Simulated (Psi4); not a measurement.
# SeF (Selenium monofluoride) at UMP2/def2-SVP (density fitting with cc-pvtz-jkfit, density fitting for correlation, sweep point 4)

What is the vertical electron affinity of SeF (Selenium monofluoride) at UMP2/def2-SVP (density fitting with cc-pvtz-jkfit, density fitting for correlation, sweep point 4)? 

The results are computed with Psi4 1.11.

4 further runs of the same task are left out: 2 for a known fault of the program, 2 set aside as unsound or not needed.

## 1. The system as given

The species is SeF (2 atoms), meant as a doublet with charge 0. SMILES: `F[Se]`. The shape is that of a PBE0-D4/def2-TZVP optimisation.

Bond lengths: F1–Se2 1.737 Å.

## 2. The energy at UMP2/def2-SVP (density fitting with cc-pvtz-jkfit, density fitting for correlation, sweep point 4)

fse.dat reads:

```
memory 1600 mb

molecule {
  0 2
  F      0.000000     0.000000     0.035070
  Se     0.000000     0.000000     1.772540
  units angstrom
  symmetry c1
}

set basis def2-SVP
set reference uhf
set puream true
set scf_type df
set num_frozen_docc 10
set df_basis_scf cc-pvtz-jkfit
set maxiter 100

energy('mp2')
```

The run is started by

```
$ psi4 fse.dat fse.out -n 1
```

fse.out:

```text
[...]
  Running in c1 symmetry.
[...]
  Nuclear repulsion =   93.197710731707588
[...]
  Multiplicity = 2
[...]
  Nalpha       = 22
  Nbeta        = 21
[...]
    Number of basis functions: 46
[...]
   @DF-UHF iter   1: -2498.49859209027318   -3.11028e+00   3.16523e-02 ADIIS/DIIS
[...]
   @DF-UHF iter  15: -2498.85335918382452   -1.81899e-12   2.80387e-09 DIIS
[...]
   @S^2 Observed:                7.593927532E-01
[...]
    Orbital Energies [Eh]
    ---------------------
    Alpha Occupied:
       1A   -460.869094     2A    -60.694274     3A    -54.314046
       4A    -54.310649     5A    -54.307742     6A    -26.293045
       7A     -8.978328     8A     -6.721552     9A     -6.714580
      10A     -6.699804    11A     -2.710244    12A     -2.708114
      13A     -2.693009    14A     -2.690611    15A     -2.686668
      16A     -1.560868    17A     -0.932169    18A     -0.684893
      19A     -0.673236    20A     -0.634035    21A     -0.439908
      22A     -0.381213
    Alpha Virtual:
      23A      0.081076    24A      0.365654    25A      0.605596
[...]
  @DF-UHF Final Energy: -2498.85335918382452
   => Energetics <=
    Nuclear Repulsion Energy =             93.1977107317075877
    One-Electron Energy =               -3667.3988735041825748
    Two-Electron Energy =                1075.3478035886507769
    Total Energy =                      -2498.8533591838240682
  UHF NO Occupations:
  HONO-2 :   20  A 1.9997689
  HONO-1 :   21  A 1.9956777
[...]
 Multipole Moments:
 ------------------------------------------------------------------------------------
     Multipole            Electronic (a.u.)      Nuclear  (a.u.)        Total (a.u.)
 ------------------------------------------------------------------------------------
 L = 1.  Multiply by 2.5417464519 to convert [e a0] to [Debye]
 Dipole X            :          0.0000000            0.0000000            0.0000000
 Dipole Y            :          0.0000000            0.0000000            0.0000000
 Dipole Z            :          3.2787739           -2.4331901            0.8455838
 Magnitude           :                                                    0.8455838
[...]
```

Run time: 3.3 s. Hardware: 1 thread of Intel Xeon at 2.70GHz, shared host; peak memory 0.2 GiB.

## 3. The singlet anion, same level

job.inp reads:

```
memory 1600 mb

molecule geom {
  -1 1
  F      0.000000     0.000000     0.035070
  Se     0.000000     0.000000     1.772540
  symmetry c1
}

set basis def2-SVP
set reference rhf
set puream true
set scf_type df
set num_frozen_docc 10
set df_basis_scf cc-pvtz-jkfit

energy_value, wavefunction = energy('mp2', return_wfn=True)
```

The run is started by

```
$ psi4 job.inp job.out -n 1
```

job.out:

```text
[...]
  Running in c1 symmetry.
[...]
  Nuclear repulsion =   93.197710731707588
[...]
  Multiplicity = 1
[...]
  Nalpha       = 22
  Nbeta        = 22
[...]
    Number of basis functions: 46
[...]
   @DF-RHF iter   1: -2498.39864421987249   -3.01034e+00   3.37600e-02 ADIIS/DIIS
[...]
   @DF-RHF iter  11: -2498.88672002439716   -1.81899e-12   1.92565e-09 DIIS
[...]
    Orbital Energies [Eh]
    ---------------------
    Doubly Occupied:
       1A   -460.510097     2A    -60.336279     3A    -53.954264
       4A    -53.951444     5A    -53.951444     6A    -25.997379
       7A     -8.616927     8A     -6.360393     9A     -6.345886
      10A     -6.345886    11A     -2.351257    12A     -2.343507
      13A     -2.343507    14A     -2.326913    15A     -2.326913
      16A     -1.272255    17A     -0.585079    18A     -0.391285
      19A     -0.391285    20A     -0.336006    21A     -0.062301
      22A     -0.062301
[...]
  @DF-RHF Final Energy: -2498.88672002439716
   => Energetics <=
    Nuclear Repulsion Energy =             93.1977107317075877
    One-Electron Energy =               -3681.8436454520842744
    Two-Electron Energy =                1089.7592146959796082
    Total Energy =                      -2498.8867200243971638
[...]
 Multipole Moments:
 ------------------------------------------------------------------------------------
     Multipole            Electronic (a.u.)      Nuclear  (a.u.)        Total (a.u.)
 ------------------------------------------------------------------------------------
 L = 1.  Multiply by 2.5417464519 to convert [e a0] to [Debye]
 Dipole X            :          0.0000000            0.0000000            0.0000000
 Dipole Y            :         -0.0000000            0.0000000           -0.0000000
 Dipole Z            :          2.8583264           -2.4331901            0.4251364
 Magnitude           :                                                    0.4251364
[...]
```

Run time: 3.3 s. Hardware: 1 thread of Intel Xeon at 2.70GHz, shared host; peak memory 0.2 GiB.

## 4. Summary of results

Level: UMP2/def2-SVP (density fitting with cc-pvtz-jkfit, density fitting for correlation, sweep point 4), 10 core orbitals frozen.

```
                                                               quantity           value
                                              doublet SeF: total energy  -2499.24886 Eh
doublet SeF: HOMO energy (Hartree–Fock orbitals) (highest over α and β)        -9.85 eV
 doublet SeF: LUMO energy (Hartree–Fock orbitals) (lowest over α and β)        -0.17 eV
              doublet SeF: correlation energy (10 core orbitals frozen)      -395.5 mEh
                         doublet SeF: ⟨S²⟩ of the reference determinant           0.759
                                            singlet anion: total energy  -2499.29680 Eh
                     singlet anion: HOMO energy (Hartree–Fock orbitals)        -1.70 eV
                     singlet anion: LUMO energy (Hartree–Fock orbitals)        10.38 eV
   singlet anion: HOMO–LUMO gap (to an unbound level, set by the basis)        12.07 eV
            singlet anion: correlation energy (10 core orbitals frozen)      -410.1 mEh
                      vertical electron affinity (to the singlet anion)        1.305 eV
```

**Reading.** At fixed nuclei the extra electron is bound by 1.30 eV (30 kcal/mol). The basis has no diffuse functions, so the error can be as large as this value.
